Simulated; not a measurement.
# ReSb2: what a guessed cell relaxes into, part 3 of 3

The task: take a trial cell of ReSb2 to zero force and stress.

DFT PBE, scalar-relativistic, plane waves, PAW. Earlier steps stand in the parts before.

## (6) Final relaxation

The end of the coarse run is made exact in the group found at a tolerance of 0.06 Å and reduced to its primitive cell.

Contents of input.yaml:

```yaml
crystal:
  lattice:
    - [5.0906630667, 0.0, 0.0]
    - [-2.5453315334, 4.4086435379, 0.0]
    - [0.0, 0.0, 2.924366983]
  atoms:
    - { symbol: Re, position: [0.0, 0.0, 0.5] }
    - { symbol: Sb, position: [0.3333333333, 0.6666666667, 0.5] }
    - { symbol: Sb, position: [0.6666666667, 0.3333333333, 0.5] }
basis:
  ecutwfc: 420
kpoints:
  mp_grid: { grid: [12, 12, 16] }
hamiltonian:
  xc: pbe
scf:
  occupations: { method: gaussian, width: 0.1 }
output:
  forces: true
  stress: true
  eigenvalues: true
relax:
  adjacent_minimum: "off"
  f_tol: 0.01
  max_steps: 80
  cell: { stress_tol: 0.05 }
```

Launch:

```
$ dft run input.yaml --threads 1 --pin off --max-ram 2560MiB --backend cpu --events-out ev --progress --plain --runs-dir out
```

Output:

```text
Warning: RAYON_NUM_THREADS=1 ignored (pool sized by the plan → 1); use --threads N
Engine: dft, x86_64-unknown-linux-gnu
Pseudopotentials: kind: paw
Pseudopotential: Re, paw, valence charge 15, recommended cutoff 420 eV (normal), Re.paw
Pseudopotential: Sb, paw, valence charge 15, recommended cutoff 420 eV (normal), Sb.paw
Functional definition: PBE
  parameter kappa = 0.804
  parameter beta = 0.06672455060314922
  exchange = pbe_x(kappa = kappa, mu = beta*pi^2/3)
  correlation = pbe_c(beta = beta)
Crystal: 3 atoms, lattice volume = 65.631 Å³
Basis set: ecut = 420 eV, 1263 PW (Γ), exchange–correlation on 72×72×40 points (8 copies of the dense FFT grid, shifted against one another)
Bands: 27, of which v1, the nominal top of the filled ones, is band 23 counted from 1 (22 counted from 0)
Symmetry: 24 space group operations
Space group: P6/mmm (ITA 191), of the structure as read, at distance tolerance 4.0e-5 Å
k-points: 171 of 2304
Non-local potential: Re, projectors of the file, l = 0: 3, l = 1: 2, l = 2: 2, l = 3: 1
Non-local potential: Sb, projectors of the file, l = 0: 2, l = 1: 2, l = 2: 2, l = 3: 2
PAW form: soft (Blöchl's): semilocal exchange-correlation on the pseudo side does not see the compensation charge
PAW one-centre angular grid: Re, 590 points (default); XC on 64 Gauss nodes
PAW one-centre angular grid: Sb, 590 points (default); XC on 64 Gauss nodes
Initial density: superposition of atomic densities (neutral atoms: chi_scale 0, normalization atom), corrected by the library's trained network
Initial wavefunctions: pseudopotential atomic-orbital guess
Functional: x = pbe(κ = 0.804, μ = 0.2195149727645171), c = pbe(β = 0.06672455060314922)
SCF iter   1: F=—  HF=-23834.437440 eV  |F-HF|=—  |Δ(HF+E_count)|=         —  Δρ=3.94e-3  dr2=2.83e-2  ethr=1.77e-3  ⟨swp⟩=5.8  Hψ=19496  notcnv=0
preconditioner: auto → Kerker (q_TF=auto, 2.562 Å⁻¹)  [metal: Δε(μ)=0.002 eV  Ē_g=6.723 eV  σ=0.100 eV  W_gap=0.01  n_scr=14 (ndim 8)  ℏωp=18.9 eV  f_vac=0.000  D(μ)=2.30/eV (n_scr^D=14)]
SCF iter   2: F=—  HF=-23834.435085 eV  |F-HF|=—  |Δ(HF+E_count)|=   2.35e-3  Δρ=2.37e-3  dr2=1.14e-2  ethr=6.30e-5  ⟨swp⟩=1.5  Hψ=6140  notcnv=0
SCF iter   3: F=—  HF=-23834.433249 eV  |F-HF|=—  |Δ(HF+E_count)|=   1.84e-3  Δρ=3.85e-4  dr2=1.30e-4  ethr=2.54e-5  ⟨swp⟩=2.0  Hψ=5188  notcnv=0  defer=1
SCF iter   4: F=—  HF=-23834.433216 eV  |F-HF|=—  |Δ(HF+E_count)|=   3.33e-5  Δρ=1.01e-4  dr2=7.82e-6  ethr=2.88e-7  ⟨swp⟩=2.0  Hψ=7992  notcnv=0  defer=1
SCF iter   5: F=—  HF=-23834.433230 eV  |F-HF|=—  |Δ(HF+E_count)|=   1.42e-5  Δρ=3.05e-5  dr2=6.31e-7  ethr=1.74e-8  ⟨swp⟩=2.2  Hψ=8067  notcnv=0  defer=1
SCF iter   6: F=-23834.433230 eV  HF=-23834.433230 eV  |F-HF|=2.18e-8  |Δ(HF+E_count)|=   1.58e-7  Δρ=8.83e-6  dr2=7.34e-8  ethr=2.22e-10  ⟨swp⟩=6.8  Hψ=18770  notcnv=0
SCF 1 converged in 6 iterations: F = -23834.433230 eV  dr2 = 7.34e-8
relax step   1: F+E_penalty+E_count = -23834.43323034 eV  Δ(F+E_penalty+E_count) = +0.000e0 eV  max|allowed force component| = 7.401e-17 eV/Å  Δτ_max = 0.0000 Å  P = -0.056 GPa  Ω = 65.631 Å³  (6 SCF iters, dr2 threshold 1.00e-7 eV, accepted)
Crystal: 3 atoms, lattice volume = 65.359 Å³
Basis set: ecut = 420 eV, 1287 PW (Γ), exchange–correlation on 72×72×40 points (8 copies of the dense FFT grid, shifted against one another)
Initial density: handed on by an earlier stage of this run
Initial wavefunctions: those handed on with the density
iter 1 solved again at ethr=3.33e-6 eV; its pass at ethr=3.10e-3 eV (dr2=1.50e-3 eV) is discarded
SCF iter   1: F=—  HF=-23834.436361 eV  |F-HF|=—  |Δ(HF+E_count)|=         —  Δρ=1.38e-3  dr2=1.37e-3  ethr=3.33e-6  ⟨swp⟩=2.0  Hψ=27260  notcnv=0
preconditioner: auto → Kerker (q_TF=auto, 2.564 Å⁻¹)  [metal: Δε(μ)=0.007 eV  Ē_g=6.728 eV  σ=0.100 eV  W_gap=0.04  n_scr=14 (ndim 8)  ℏωp=18.9 eV  f_vac=0.000  D(μ)=2.59/eV (n_scr^D=26)]
SCF iter   2: F=—  HF=-23834.436100 eV  |F-HF|=—  |Δ(HF+E_count)|=   2.61e-4  Δρ=8.57e-4  dr2=5.60e-4  ethr=3.05e-6  ⟨swp⟩=1.0  Hψ=4618  notcnv=0
SCF iter   3: F=—  HF=-23834.435926 eV  |F-HF|=—  |Δ(HF+E_count)|=   1.74e-4  Δρ=1.05e-4  dr2=6.41e-6  ethr=1.24e-6  ⟨swp⟩=2.0  Hψ=5677  notcnv=0
SCF iter   4: F=—  HF=-23834.435937 eV  |F-HF|=—  |Δ(HF+E_count)|=   1.12e-5  Δρ=2.07e-5  dr2=2.31e-7  ethr=1.43e-8  ⟨swp⟩=2.3  Hψ=7017  notcnv=0
iter 5 did not close the SCF: its close was put off for the readings that it lacked (scf_convergence_deferred on its scf_iter line)
SCF iter   5: F=-23834.435937 eV  HF=-23834.435937 eV  |F-HF|=5.56e-9  |Δ(HF+E_count)|=   6.86e-8  Δρ=5.26e-6  dr2=2.39e-8  ethr=5.14e-10  ⟨swp⟩=2.8  Hψ=8794  notcnv=0
SCF iter   6: F=-23834.435937 eV  HF=-23834.435937 eV  |F-HF|=5.09e-10  |Δ(HF+E_count)|=   1.06e-9  Δρ=1.61e-6  dr2=2.17e-9  ethr=5.31e-11  ⟨swp⟩=1.8  Hψ=14075  notcnv=0
SCF 2 converged in 6 iterations: F = -23834.435937 eV  dr2 = 2.17e-9
relax step   2: F+E_penalty+E_count = -23834.43593677 eV  Δ(F+E_penalty+E_count) = -2.706e-3 eV  max|allowed force component| = 6.168e-17 eV/Å  Δτ_max = 0.0000 Å  P = +0.408 GPa  Ω = 65.359 Å³  energy of the carried Pulay correction = +1.209e-4 eV  (6 SCF iters, dr2 threshold 3.00e-7 eV, accepted)
Crystal: 3 atoms, lattice volume = 65.836 Å³
iter 1 solved again at ethr=9.36e-7 eV; its pass at ethr=3.10e-3 eV (dr2=4.21e-4 eV) is discarded
SCF iter   1: F=—  HF=-23834.436163 eV  |F-HF|=—  |Δ(HF+E_count)|=         —  Δρ=5.05e-4  dr2=4.46e-4  ethr=9.36e-7  ⟨swp⟩=2.7  Hψ=23956  notcnv=0
preconditioner: auto → Kerker (q_TF=auto, 2.561 Å⁻¹)  [metal: Δε(μ)=0.009 eV  Ē_g=6.689 eV  σ=0.100 eV  W_gap=0.05  n_scr=14 (ndim 8)  ℏωp=18.9 eV  f_vac=0.000  D(μ)=2.56/eV (n_scr^D=26)]
SCF iter   2: F=—  HF=-23834.436121 eV  |F-HF|=—  |Δ(HF+E_count)|=   4.16e-5  Δρ=3.25e-4  dr2=1.83e-4  ethr=9.36e-7  ⟨swp⟩=1.0  Hψ=4618  notcnv=0
SCF iter   3: F=—  HF=-23834.436101 eV  |F-HF|=—  |Δ(HF+E_count)|=   2.02e-5  Δρ=4.34e-5  dr2=1.67e-6  ethr=4.07e-7  ⟨swp⟩=1.9  Hψ=5108  notcnv=0
iter 4 did not close the SCF: its close was put off for the readings that it lacked (scf_convergence_deferred on its scf_iter line)
SCF iter   4: F=-23834.436101 eV  HF=-23834.436101 eV  |F-HF|=5.06e-8  |Δ(HF+E_count)|=   1.33e-7  Δρ=1.17e-5  dr2=9.84e-8  ethr=3.71e-9  ⟨swp⟩=2.4  Hψ=6805  notcnv=0
iter 5 did not close the SCF: its close was put off for the readings that it lacked (scf_convergence_deferred on its scf_iter line)
SCF iter   5: F=-23834.436101 eV  HF=-23834.436101 eV  |F-HF|=4.91e-10  |Δ(HF+E_count)|=   1.56e-8  Δρ=4.15e-6  dr2=1.24e-8  ethr=2.19e-10  ⟨swp⟩=2.0  Hψ=7521  notcnv=0
SCF iter   6: F=-23834.436101 eV  HF=-23834.436101 eV  |F-HF|=1.82e-11  |Δ(HF+E_count)|=   1.33e-9  Δρ=9.09e-7  dr2=5.66e-10  ethr=2.76e-11  ⟨swp⟩=2.0  Hψ=12080  notcnv=0
SCF 3 converged in 6 iterations: F = -23834.436101 eV  dr2 = 5.66e-10
relax step   3: F+E_penalty+E_count = -23834.43610108 eV  Δ(F+E_penalty+E_count) = -1.643e-4 eV  max|allowed force component| = 8.635e-17 eV/Å  Δτ_max = 0.0000 Å  P = -0.456 GPa  Ω = 65.836 Å³  energy of the carried Pulay correction = -7.711e-5 eV  (6 SCF iters, dr2 threshold 3.00e-7 eV, accepted)
Crystal: 3 atoms, lattice volume = 65.569 Å³
iter 1 solved again at ethr=4.38e-7 eV; its pass at ethr=3.10e-3 eV (dr2=1.97e-4 eV) is discarded
SCF iter   1: F=—  HF=-23834.436612 eV  |F-HF|=—  |Δ(HF+E_count)|=         —  Δρ=3.18e-4  dr2=2.12e-4  ethr=4.38e-7  ⟨swp⟩=2.1  Hψ=22575  notcnv=0
preconditioner: auto → Kerker (q_TF=auto, 2.562 Å⁻¹)  [metal: Δε(μ)=0.004 eV  Ē_g=6.712 eV  σ=0.100 eV  W_gap=0.03  n_scr=14 (ndim 8)  ℏωp=18.9 eV  f_vac=0.000  D(μ)=2.55/eV (n_scr^D=26)]
SCF iter   2: F=—  HF=-23834.436602 eV  |F-HF|=—  |Δ(HF+E_count)|=   9.58e-6  Δρ=1.84e-4  dr2=7.52e-5  ethr=4.38e-7  ⟨swp⟩=1.0  Hψ=4618  notcnv=0
SCF iter   3: F=—  HF=-23834.436590 eV  |F-HF|=—  |Δ(HF+E_count)|=   1.25e-5  Δρ=3.23e-5  dr2=1.50e-6  ethr=1.67e-7  ⟨swp⟩=1.7  Hψ=4947  notcnv=0
iter 4 did not close the SCF: its close was put off for the readings that it lacked (scf_convergence_deferred on its scf_iter line)
SCF iter   4: F=-23834.436590 eV  HF=-23834.436590 eV  |F-HF|=1.73e-8  |Δ(HF+E_count)|=   3.37e-7  Δρ=8.12e-6  dr2=4.26e-8  ethr=3.33e-9  ⟨swp⟩=2.1  Hψ=6217  notcnv=0
iter 5 did not close the SCF: its close was put off for the readings that it lacked (scf_convergence_deferred on its scf_iter line)
SCF iter   5: F=-23834.436590 eV  HF=-23834.436590 eV  |F-HF|=1.09e-11  |Δ(HF+E_count)|=   8.39e-9  Δρ=2.90e-6  dr2=5.75e-9  ethr=9.46e-11  ⟨swp⟩=2.0  Hψ=7715  notcnv=0
SCF iter   6: F=-23834.436590 eV  HF=-23834.436590 eV  |F-HF|=1.09e-11  |Δ(HF+E_count)|=   1.36e-9  Δρ=6.73e-7  dr2=3.19e-10  ethr=1.28e-11  ⟨swp⟩=1.7  Hψ=11487  notcnv=0
SCF 4 converged in 6 iterations: F = -23834.436590 eV  dr2 = 3.19e-10
relax step   4: F+E_penalty+E_count = -23834.43658955 eV  Δ(F+E_penalty+E_count) = -4.885e-4 eV  max|allowed force component| = 2.961e-16 eV/Å  Δτ_max = 0.0000 Å  P = +0.016 GPa  Ω = 65.569 Å³  energy of the carried Pulay correction = +3.161e-5 eV  (6 SCF iters, dr2 threshold 3.00e-7 eV, accepted)
Initial wavefunctions: pseudopotential atomic-orbital guess (no wavefunctions were taken with the density)
iter 1 solved again at ethr=3.91e-8 eV; its pass at ethr=3.10e-3 eV (dr2=1.76e-5 eV) is discarded
SCF iter   1: F=—  HF=-23834.436550 eV  |F-HF|=—  |Δ(HF+E_count)|=         —  Δρ=1.95e-5  dr2=2.59e-8  ethr=3.91e-8  ⟨swp⟩=3.9  Hψ=31346  notcnv=0
preconditioner: auto → Kerker (q_TF=auto, 2.562 Å⁻¹)  [metal: Δε(μ)=0.006 eV  Ē_g=6.713 eV  σ=0.100 eV  W_gap=0.04  n_scr=14 (ndim 8)  ℏωp=18.9 eV  f_vac=0.000  D(μ)=2.55/eV (n_scr^D=26)]
SCF iter   2: F=—  HF=-23834.436561 eV  |F-HF|=—  |Δ(HF+E_count)|=   1.15e-5  Δρ=9.99e-6  dr2=6.73e-9  ethr=5.75e-11  ⟨swp⟩=2.1  Hψ=8467  notcnv=0
SCF iter   3: F=—  HF=-23834.436561 eV  |F-HF|=—  |Δ(HF+E_count)|=   6.11e-8  Δρ=6.54e-7  dr2=7.73e-11  ethr=1.50e-11  ⟨swp⟩=2.0  Hψ=8445  notcnv=0
iter 4 did not close the SCF: its close was put off for the readings that it lacked (scf_convergence_deferred on its scf_iter line)
SCF iter   4: F=-23834.436561 eV  HF=-23834.436561 eV  |F-HF|=2.55e-11  |Δ(HF+E_count)|=  8.00e-11  Δρ=1.20e-7  dr2=6.39e-12  ethr=1.00e-12  ⟨swp⟩=1.0  Hψ=4619  notcnv=0
iter 5 did not close the SCF: its close was put off for the readings that it lacked (scf_convergence_deferred on its scf_iter line)
SCF iter   5: F=-23834.436561 eV  HF=-23834.436561 eV  |F-HF|=3.64e-12  |Δ(HF+E_count)|=  2.18e-11  Δρ=3.44e-8  dr2=7.99e-13  ethr=1.00e-12  ⟨swp⟩=1.0  Hψ=4617  notcnv=0
iter 6 did not close the SCF: its close was put off for the readings that it lacked (scf_convergence_deferred on its scf_iter line)
SCF iter   6: F=-23834.436561 eV  HF=-23834.436561 eV  |F-HF|=1.09e-11  |Δ(HF+E_count)|=  3.64e-12  Δρ=1.09e-8  dr2=9.16e-14  ethr=1.00e-12  ⟨swp⟩=1.0  Hψ=4617  notcnv=0
iter 7 did not close the SCF: its close was put off for the readings that it lacked (scf_convergence_deferred on its scf_iter line)
SCF iter   7: F=-23834.436561 eV  HF=-23834.436561 eV  |F-HF|=7.28e-12  |Δ(HF+E_count)|=  3.64e-12  Δρ=3.53e-9  dr2=6.97e-15  ethr=1.00e-12  ⟨swp⟩=1.0  Hψ=4617  notcnv=0
SCF iter   8: F=-23834.436561 eV  HF=-23834.436561 eV  |F-HF|=3.64e-12  |Δ(HF+E_count)|=  3.64e-12  Δρ=7.95e-10  dr2=4.23e-16  ethr=1.00e-12  ⟨swp⟩=2.8  Hψ=11847  notcnv=0
SCF 5 converged in 8 iterations: F = -23834.436561 eV  dr2 = 4.23e-16
relax step   5: F+E_penalty+E_count = -23834.43656142 eV  Δ(F+E_penalty+E_count) = +2.813e-5 eV  max|allowed force component| = 2.220e-16 eV/Å  Δτ_max = 0.0000 Å  P = +0.016 GPa  Ω = 65.569 Å³  stress off target by 3.19e-2 GPa  SCF on the basis re-selected at this cell (its energy is not comparable with the rows above)  (8 SCF iters)
basis re-selected at this cell: Δ(F+E_penalty+E_count) = +2.813e-5 eV, ΔP = -0.000 GPa vs the last step (what re-selecting the basis moved, of the pressure what is left beyond the Pulay correction that the steps carried, after the strain that the cell walked since its last selection, with what the two solves' SCF thresholds leave and, on support functions, any second-order correction that the steps lacked; it is no measure of the basis error at this ecutwfc). This SCF's stress stands 3.19e-2 GPa from its target on what of the cell is left free (relax.cell.stress_tol is 5.00e-2 GPa) and its largest allowed force component is 2.22e-16 eV/Å (relax.f_tol is 1.00e-2 eV/Å): within both
SCF converged after 8 iterations
Free energy (F): -23834.436561 eV
Harris-Foulkes:  -23834.436561 eV  (|F-HF|=3.64e-12)
Internal energy: -23834.423789 eV  (E = F + TS)
E sigma→0 (E₀):  -23834.430175 eV
Entropy (-TS):   -0.012773 eV (-4.258 meV/atom)
Fermi energy:    15.270871 eV
--- Per-component energies (eV) ---
  E_band       = -389.952209
  E_kinetic    = 952.526986
  E_local      = -3724.089665  (includes V_loc(G=0)·N_el)
  E_nonlocal   = 779.558881
  E_hartree    = 1616.361161
  E_xc         = -678.935715
  E_vxc        = -494.491727  (∫ρ·V_xc dr)
  E_paw        = -17812.634378  (= ΣΔE_a)
  E_vpaw       = -1136.178925  (= ΣTr[D̂ρ^β])
  E_aug_tail   = -0.000080  (compensation charges beyond the density's cutoff)
  E_ewald      = -4967.210978
  E_smearing   = -0.012773  (= −TS)
  E_closure    = 0.000000  (closes the sum)
  Σ components = -23834.436561   (vs F -23834.436561, Δ=0.00e0)
--- Forces (eV/Å), atoms counted from 1 ---
  atom   1  Re     0.00000000     0.00000000     0.00000000
  atom   2  Sb     0.00000000     0.00000000     0.00000000
  atom   3  Sb    -0.00000000    -0.00000000     0.00000000
  max |Σ_I F_I| component: 7.15e-31 eV/Å
--- Stress (GPa, compression-positive) ---
        0.031893      -0.000000       0.000000
       -0.000000       0.031893       0.000000
        0.000000       0.000000      -0.015778
  P = ⅓ Tr σ = 0.0160 GPa (0.160 kbar)
--- Band table (eV; the first three rows and the last of 171) ---
  k-point 0: bands = ["-64.6237", "-26.5371", "-26.5371", "-26.2616", "-14.4005", "-14.2984", "-14.1976", "-14.1976", "-14.1341", "-14.1341", "-14.1096", "-14.1096", "-14.0842", "-14.0842", "1.5718", "6.7715", "9.3278", "9.3278", "11.6212", "13.3897", "13.3897", "15.7148", "16.1769", "16.1769", "16.7526", "16.7526", "19.5788"]
  k-point 1: bands = ["-64.6230", "-26.5358", "-26.5358", "-26.2759", "-14.3891", "-14.2864", "-14.1972", "-14.1972", "-14.1383", "-14.1383", "-14.1093", "-14.1093", "-14.0878", "-14.0878", "1.6409", "6.8405", "9.3840", "9.3840", "11.7602", "13.4002", "13.4002", "15.7016", "16.1197", "16.1197", "16.7730", "16.7730", "18.8417"]
  k-point 2: bands = ["-64.6210", "-26.5318", "-26.5318", "-26.3165", "-14.3569", "-14.2521", "-14.1961", "-14.1961", "-14.1500", "-14.1500", "-14.1086", "-14.1086", "-14.0976", "-14.0976", "1.8474", "7.0479", "9.5489", "9.5489", "12.1550", "13.4172", "13.4172", "15.5724", "15.9875", "15.9875", "16.8333", "16.8333", "17.5120"]
  k-point 170: bands = ["-64.6050", "-26.6286", "-26.5007", "-26.5007", "-14.2516", "-14.2503", "-14.2106", "-14.2106", "-14.1747", "-14.1747", "-14.1699", "-14.0361", "-14.0077", "-14.0077", "6.8038", "6.8038", "9.8059", "9.8059", "10.1495", "13.7569", "13.7569", "13.9073", "13.9073", "15.4994", "17.6722", "18.4498", "18.4498"]
--- Relaxed structure (4 steps of the walk, 4 accepted, 1 SCFs on fresh bases) ---
  F+E_penalty+E_count = -23834.43656142 eV   max|allowed force component| = 2.220e-16 eV/Å   (the final SCF, on the basis selected at the relaxed cell)
  cell:  # Å, volume = 65.5694 Å³
    - [5.1107391390155765, 2.8981472953485382e-11, 0.0]
    - [-2.555369569532887, 4.426029926488409, 0.0]
    - [0.0, 0.0, 2.8986972768243766]
  atoms:
    - { symbol: Re, position: [9.338353240118237e-36, -2.3359510263496058e-35, 0.5000000000000001] }
    - { symbol: Sb, position: [0.33333333333333337, 0.6666666666666667, 0.5000000000000001] }
    - { symbol: Sb, position: [0.6666666666666666, 0.3333333333333333, 0.5000000000000001] }
```

Run time: 36 s. Hardware: 1 thread of Intel Xeon 6975P-C (Granite Rapids), shared host; peak memory 0.59 GiB.

Relaxation path:

```csv
step,E - E(step 1) (eV/cell),largest force component (eV/Å),pressure (GPa),volume (Å³)
1,0.0000,0.0000,-0.06,65.63
2,-0.0027,0.0000,0.41,65.36
3,-0.0029,0.0000,-0.46,65.84
4,-0.0034,0.0000,0.02,65.57
5,-0.0033,0.0000,0.02,65.57
```

Step 1 is the start. Step 5 repeats the geometry before it on a plane-wave basis chosen anew for that cell, so its energy need not be comparable with the rows above.

|  | before | after | change |
| --- | --- | --- | --- |
| a (Å) | 5.091 | 5.111 | +0.4 % |
| b (Å) | 5.091 | 5.111 | +0.4 % |
| c (Å) | 2.924 | 2.899 | -0.9 % |
| volume (Å³/atom) | 21.88 | 21.86 | -0.1 % |
| shortest distance (Å) | 2.924 | 2.899 | -0.9 % |
| space group (0.01 Å) | P6/mmm | P6/mmm | same |

Forces and stress were held to the start's 24 operations: a distortion of lower symmetry was not tested.

## (7) Summary of results

What follows sums up all 3 parts. Changes of volume or cell count from the first structure of part 1.

| quantity | value |
| --- | --- |
| symmetry at the end (tolerance 0.05 Å) | space group P6/mmm (No. 191) |
| conventional cell | a = 5.111 Å, b = 5.111 Å, c = 2.899 Å, α = 90.00°, β = 90.00°, γ = 120.00° |
| volume | 21.86 Å³/atom |
| energy over the elements | +0.87 eV/atom |
| gap on the mesh | none (metal) |

**Reading.** The space group P6/mmm (No. 191) is kept, and the volume per atom shrinks by 20.3 % from the first guess. The formation energy is positive, so the separate elements lie lower. No finished test with a distortion of lower symmetry is shown, so the end may be a saddle point. The runs treat Re, Sb without spin-orbit coupling. Other magnetic orders were not searched.
